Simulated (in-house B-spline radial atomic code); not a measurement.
# Cn³⁺: excited configurations, part 2 of 2

Aim: the energies of several excited configurations of Cn³⁺ above a reference configuration, each from its own self-consistent run.

Calculated with an in-house B-spline radial atomic code; scalar-relativistic (X2C) HSE06, spin-polarised. Aim: the energies of several excited configurations of Cn³⁺ above a reference configuration, each from its own self-consistent run.

### 5 Run with [Rn] 5f14 6d6 7s2 7p1

The run's settings:

```ini
Z = 112
electrons = 109.0
configuration = [Rn] 5f14 6d6 7s2 7p1
hamiltonian = x2c
method = hse06
spin_polarised = True
nucleus = fermi
rms_radius = 6.071585889341805
mass_number = 285
atomic_mass = 285.177227
speed_of_light = 137.035999084
exact_exchange = averaged over the configuration
```

Result record:

```text
{
  "status": "converged",
  "scf [iteration, energy, orbital gradient]": [
    [1, -47010.9579245, 3.25],
    [2, -47020.1381997, 0.327],
    [3, -47021.1321483, 0.129],
    [4, -47021.2343145, 0.0515],
    [5, -47021.2443011, 0.0125],
    [6, -47021.2459398, 0.00172],
    [7, -47021.2459806, 0.0002],
    [8, -47021.2459817, 4.08e-05],
    [9, -47021.2459818, 3.46e-06],
    [10, -47021.2459818, 3.02e-07]
  ],
  "energy [hartree]": {"total": -47021.2459818, "kinetic": 67111.8031964, "nuclear": -130143.436364, "coulomb": 16726.1702253, "exact_exchange": -173.609267671, "xc": -542.173772181},
  "orbitals [hartree, bohr; first row names the columns]": [
    ["name", "occ", "eps", "<r>"],
    ["1s up", 1.0, -7029.5003, 0.0087504],
    ["1s down", 1.0, -7029.4999, 0.0087504],
    ["2s up", 1.0, -1432.5139, 0.039911],
    ["2s down", 1.0, -1432.505, 0.039911],
    ["2p up", 3.0, -1095.9767, 0.040305],
    ["2p down", 3.0, -1095.9674, 0.040305],
    ["3s up", 1.0, -385.90565, 0.10665],
    ["3s down", 1.0, -385.90204, 0.10665],
    ["3p up", 3.0, -295.72876, 0.11532],
    ["3p down", 3.0, -295.72489, 0.11532],
    ["3d up", 5.0, -233.41697, 0.10814],
    ["3d down", 5.0, -233.4097, 0.10815],
    ["4s up", 1.0, -111.65063, 0.22919],
    ["4s down", 1.0, -111.64197, 0.22919],
    ["4p up", 3.0, -82.243151, 0.255],
    ["4p down", 3.0, -82.235565, 0.255],
    ["4d up", 5.0, -58.82785, 0.26603],
    ["4d down", 5.0, -58.817908, 0.26603],
    ["5s up", 1.0, -30.132084, 0.45467],
    ["5s down", 1.0, -30.110837, 0.45473],
    ["5p up", 3.0, -20.290725, 0.52106],
    ["5p down", 3.0, -20.271621, 0.52119],
    ["4f up", 7.0, -38.252374, 0.25293],
    ["4f down", 7.0, -38.245301, 0.25292],
    ["5d up", 5.0, -11.830258, 0.59314],
    ["5d down", 5.0, -11.811126, 0.59307],
    ["6s up", 1.0, -6.7111573, 0.93176],
    ["6s down", 1.0, -6.6355526, 0.92572],
    ["6p up", 3.0, -4.005741, 1.1436],
    ["6p down", 3.0, -3.8679225, 1.1349],
    ["5f up", 7.0, -4.370744, 0.7099],
    ["5f down", 7.0, -4.3443047, 0.70601],
    ["6d up", 5.0, -1.7873354, 1.5379],
    ["6d down", 1.0, -1.6648553, 1.5455],
    ["7s up", 1.0, -1.6064776, 2.0726],
    ["7s down", 1.0, -1.4930779, 2.102],
    ["7p up", 1.0, -1.0208957, 2.6849]
  ],
  "sum_r [bohr^k]": {"-1": 1264.61, "1": 55.18136, "2": 61.49441},
  "energy_minus_base [hartree]": 0.599281195
}
```

Wall time 2.2 s (1 thread, shared host).

### 6 Configuration [Xe] 4f14 5d9 5f14 6s2 6p6 6d7 7s2 7p1

The settings differ from step 5 so:

```diff
@@ -2,3 +2,3 @@
 electrons = 109.0
-configuration = [Rn] 5f14 6d6 7s2 7p1
+configuration = [Xe] 4f14 5d9 5f14 6s2 6p6 6d7 7s2 7p1
 hamiltonian = x2c
```

Result record:

```text
{
  "status": "converged",
  "scf [iteration, energy, orbital gradient]": [
    [1, -46999.3808093, 3.24],
    [2, -47009.2507232, 0.32],
    [3, -47010.9356392, 0.139],
    [4, -47011.0655208, 0.0531],
    [5, -47011.0776115, 0.0149],
    [6, -47011.0797711, 0.00195],
    [7, -47011.0798226, 0.000283],
    [8, -47011.079825, 3.1e-05],
    [9, -47011.079825, 2.99e-06],
    [10, -47011.079825, 2.91e-07]
  ],
  "energy [hartree]": {"total": -47011.079825, "kinetic": 67102.5271597, "nuclear": -130081.359243, "coulomb": 16682.2382323, "exact_exchange": -173.018107395, "xc": -541.467866709},
  "orbitals [hartree, bohr; first row names the columns]": [
    ["name", "occ", "eps", "<r>"],
    ["1s up", 1.0, -7030.0668, 0.0087504],
    ["1s down", 1.0, -7030.0661, 0.0087504],
    ["2s up", 1.0, -1433.0907, 0.03991],
    ["2s down", 1.0, -1433.0671, 0.03991],
    ["2p up", 3.0, -1096.5534, 0.040305],
    ["2p down", 3.0, -1096.5289, 0.040304],
    ["3s up", 1.0, -386.43235, 0.10664],
    ["3s down", 1.0, -386.42114, 0.10664],
    ["3p up", 3.0, -296.25271, 0.11532],
    ["3p down", 3.0, -296.24066, 0.11532],
    ["3d up", 5.0, -233.94785, 0.10814],
    ["3d down", 5.0, -233.92649, 0.10814],
    ["4s up", 1.0, -112.15157, 0.22916],
    ["4s down", 1.0, -112.12629, 0.22918],
    ["4p up", 3.0, -82.737809, 0.25496],
    ["4p down", 3.0, -82.716145, 0.25497],
    ["4d up", 5.0, -59.321465, 0.26596],
    ["4d down", 5.0, -59.292971, 0.26603],
    ["5s up", 1.0, -30.58623, 0.45413],
    ["5s down", 1.0, -30.504826, 0.45397],
    ["5p up", 3.0, -20.716664, 0.51976],
    ["5p down", 3.0, -20.618891, 0.51983],
    ["4f up", 7.0, -38.745471, 0.25284],
    ["4f down", 7.0, -38.724173, 0.25279],
    ["5d up", 5.0, -12.21819, 0.58996],
    ["5d down", 4.0, -12.146954, 0.59011],
    ["5f up", 7.0, -4.6970703, 0.6984],
    ["5f down", 7.0, -4.6227663, 0.69762],
    ["6s up", 1.0, -6.9160271, 0.92199],
    ["6s down", 1.0, -6.8364898, 0.91895],
    ["6p up", 3.0, -4.1356036, 1.1268],
    ["6p down", 3.0, -4.020004, 1.1221],
    ["6d up", 5.0, -1.8440689, 1.505],
    ["6d down", 2.0, -1.7448544, 1.5111],
    ["7s up", 1.0, -1.6264081, 2.0491],
    ["7s down", 1.0, -1.532015, 2.0694],
    ["7p up", 1.0, -1.0306818, 2.6576]
  ],
  "sum_r [bohr^k]": {"-1": 1264.059, "1": 55.53363, "2": 62.01936},
  "energy_minus_base [hartree]": 10.765438
}
```

It took 2 s on 1 thread, shared host.

### 7 Configuration [Rn] 5f14 6d6 7s2 8s1

The settings differ from step 6 so:

```diff
@@ -2,3 +2,3 @@
 electrons = 109.0
-configuration = [Xe] 4f14 5d9 5f14 6s2 6p6 6d7 7s2 7p1
+configuration = [Rn] 5f14 6d6 7s2 8s1
 hamiltonian = x2c
```

Result record:

```text
{
  "status": "converged",
  "scf [iteration, energy, orbital gradient]": [
    [1, -47010.4637468, 3.25],
    [2, -47019.8171568, 0.327],
    [3, -47020.7371703, 0.128],
    [4, -47020.8360077, 0.0515],
    [5, -47020.8466952, 0.0124],
    [6, -47020.8481971, 0.00162],
    [7, -47020.8482303, 0.00021],
    [8, -47020.848231, 9.56e-05],
    [9, -47020.8482311, 9.65e-06],
    [10, -47020.8482311, 2.16e-07]
  ],
  "energy [hartree]": {"total": -47020.8482312, "kinetic": 67111.6898593, "nuclear": -130130.820538, "coulomb": 16713.944931, "exact_exchange": -173.599935398, "xc": -542.062547908},
  "orbitals [hartree, bohr; first row names the columns]": [
    ["name", "occ", "eps", "<r>"],
    ["1s up", 1.0, -7029.6167, 0.0087504],
    ["1s down", 1.0, -7029.6162, 0.0087504],
    ["2s up", 1.0, -1432.6291, 0.039911],
    ["2s down", 1.0, -1432.62, 0.039911],
    ["2p up", 3.0, -1096.0916, 0.040305],
    ["2p down", 3.0, -1096.0826, 0.040305],
    ["3s up", 1.0, -386.01975, 0.10665],
    ["3s down", 1.0, -386.01621, 0.10665],
    ["3p up", 3.0, -295.84262, 0.11532],
    ["3p down", 3.0, -295.83907, 0.11532],
    ["3d up", 5.0, -233.53093, 0.10814],
    ["3d down", 5.0, -233.52376, 0.10815],
    ["4s up", 1.0, -111.76434, 0.22919],
    ["4s down", 1.0, -111.75585, 0.22919],
    ["4p up", 3.0, -82.356578, 0.25501],
    ["4p down", 3.0, -82.349383, 0.255],
    ["4d up", 5.0, -58.941431, 0.26603],
    ["4d down", 5.0, -58.931663, 0.26603],
    ["5s up", 1.0, -30.245086, 0.45466],
    ["5s down", 1.0, -30.224313, 0.45472],
    ["5p up", 3.0, -20.40341, 0.52107],
    ["5p down", 3.0, -20.38492, 0.52119],
    ["4f up", 7.0, -38.365952, 0.25293],
    ["4f down", 7.0, -38.359035, 0.25292],
    ["5d up", 5.0, -11.942967, 0.5931],
    ["5d down", 5.0, -11.924272, 0.59305],
    ["6s up", 1.0, -6.8211274, 0.93177],
    ["6s down", 1.0, -6.7477479, 0.92559],
    ["6p up", 3.0, -4.1155472, 1.1432],
    ["6p down", 3.0, -3.9790399, 1.1346],
    ["5f up", 7.0, -4.4827761, 0.7098],
    ["5f down", 7.0, -4.4570907, 0.70592],
    ["6d up", 5.0, -1.8908437, 1.5246],
    ["6d down", 1.0, -1.7722958, 1.5381],
    ["7s up", 1.0, -1.6820239, 2.0375],
    ["7s down", 1.0, -1.5895177, 2.0809],
    ["8s up", 1.0, -0.67198369, 4.243]
  ],
  "sum_r [bohr^k]": {"-1": 1264.499, "1": 56.60571, "2": 72.70078},
  "energy_minus_base [hartree]": 0.997031801
}
```

Run time: 3.1 s. Hardware: 1 thread, shared host.

### 8 Run with [Rn] 5f13 6d7 7s2 8d1

The settings differ from step 7 so:

```diff
@@ -2,3 +2,3 @@
 electrons = 109.0
-configuration = [Rn] 5f14 6d6 7s2 8s1
+configuration = [Rn] 5f13 6d7 7s2 8d1
 hamiltonian = x2c
```

Result record:

```text
{
  "status": "converged",
  "scf [iteration, energy, orbital gradient]": [
    [1, -47006.0736349, 3.25],
    [2, -47016.3045165, 0.309],
    [3, -47017.6881272, 0.13],
    [4, -47017.8108472, 0.0522],
    [5, -47017.8238453, 0.0144],
    [6, -47017.8257376, 0.00184],
    [7, -47017.8257784, 0.000293],
    [8, -47017.8257769, 4.1e-05],
    [9, -47017.8257769, 5.56e-06],
    [10, -47017.8257769, 6.12e-07]
  ],
  "energy [hartree]": {"total": -47017.8257769, "kinetic": 67109.9976068, "nuclear": -130083.260992, "coulomb": 16670.184182, "exact_exchange": -173.232316129, "xc": -541.514257347},
  "orbitals [hartree, bohr; first row names the columns]": [
    ["name", "occ", "eps", "<r>"],
    ["1s up", 1.0, -7030.045, 0.0087504],
    ["1s down", 1.0, -7030.0452, 0.0087504],
    ["2s up", 1.0, -1433.0771, 0.039911],
    ["2s down", 1.0, -1433.0694, 0.039911],
    ["2p up", 3.0, -1096.5402, 0.040306],
    ["2p down", 3.0, -1096.5322, 0.040305],
    ["3s up", 1.0, -386.5073, 0.10665],
    ["3s down", 1.0, -386.49228, 0.10665],
    ["3p up", 3.0, -296.33135, 0.11533],
    ["3p down", 3.0, -296.31408, 0.11532],
    ["3d up", 5.0, -234.01804, 0.10815],
    ["3d down", 5.0, -233.99848, 0.10815],
    ["4s up", 1.0, -112.23819, 0.22917],
    ["4s down", 1.0, -112.22383, 0.22918],
    ["4p up", 3.0, -82.826063, 0.25498],
    ["4p down", 3.0, -82.8142, 0.25498],
    ["4d up", 5.0, -59.410021, 0.266],
    ["4d down", 5.0, -59.394859, 0.26598],
    ["5s up", 1.0, -30.69988, 0.45438],
    ["5s down", 1.0, -30.64872, 0.45427],
    ["5p up", 3.0, -20.842868, 0.52026],
    ["5p down", 3.0, -20.7839, 0.52021],
    ["4f up", 7.0, -38.84197, 0.25286],
    ["4f down", 7.0, -38.821921, 0.25292],
    ["5d up", 5.0, -12.358179, 0.59092],
    ["5d down", 5.0, -12.289952, 0.59092],
    ["6s up", 1.0, -7.0998427, 0.92352],
    ["6s down", 1.0, -7.0176572, 0.92007],
    ["6p up", 3.0, -4.3283736, 1.1277],
    ["6p down", 3.0, -4.2089031, 1.1237],
    ["5f up", 7.0, -4.8545926, 0.70087],
    ["5f down", 6.0, -4.7976527, 0.69892],
    ["6d up", 5.0, -2.0335223, 1.4928],
    ["6d down", 2.0, -1.9383524, 1.5056],
    ["7s up", 1.0, -1.781586, 2.0129],
    ["7s down", 1.0, -1.7136706, 2.0424],
    ["8d up", 1.0, -0.36793512, 6.8847]
  ],
  "sum_r [bohr^k]": {"-1": 1264.075, "1": 59.56627, "2": 106.071},
  "energy_minus_base [hartree]": 4.019486
}
```

Run time: 3.6 s. Hardware: 1 thread, shared host.

### 9 All configurations in order

The summary covers parts 1 to 2.

| net move | configuration | 2|M_S|+1 | energy above the reference (eV) | largest <r> (bohr) |
| --- | --- | --- | --- | --- |
| 6d → 7p | [Rn] 5f14 6d6 7s2 7p1 | 6 | 16.307 | 2.68 |
| 6d → 8s | [Rn] 5f14 6d6 7s2 8s1 | 6 | 27.131 | 4.24 |
| 7s → 7f | [Rn] 5f14 6d7 7s1 7f1 | 6 | 32.431 | 6.54 |
| 5f → 8d | [Rn] 5f13 6d7 7s2 8d1 | 6 | 109.38 | 6.88 |
| 5d → 6d | [Xe] 4f14 5d9 5f14 6s2 6p6 6d8 7s2 | 4 | 274.79 | 2.11 |
| 5d → 7p | [Xe] 4f14 5d9 5f14 6s2 6p6 6d7 7s2 7p1 | 6 | 292.94 | 2.66 |

What this shows: At the bottom stands 6d → 7p (16.307 eV), at the top 5d → 7p (292.94 eV). 3 of them lie more than 60 % above minus the reference's highest level (38.991 eV), in the range where a state can decay by emitting an electron. Two partly filled shells share a symmetry and can mix in the average, which may lower the energy, for: 5d → 6d; 5d → 7p. The reference has 2|M_S|+1 = 4; 5 of the configurations differ from it in spin. These are spherical averages at the typed spins, not spectroscopic levels.
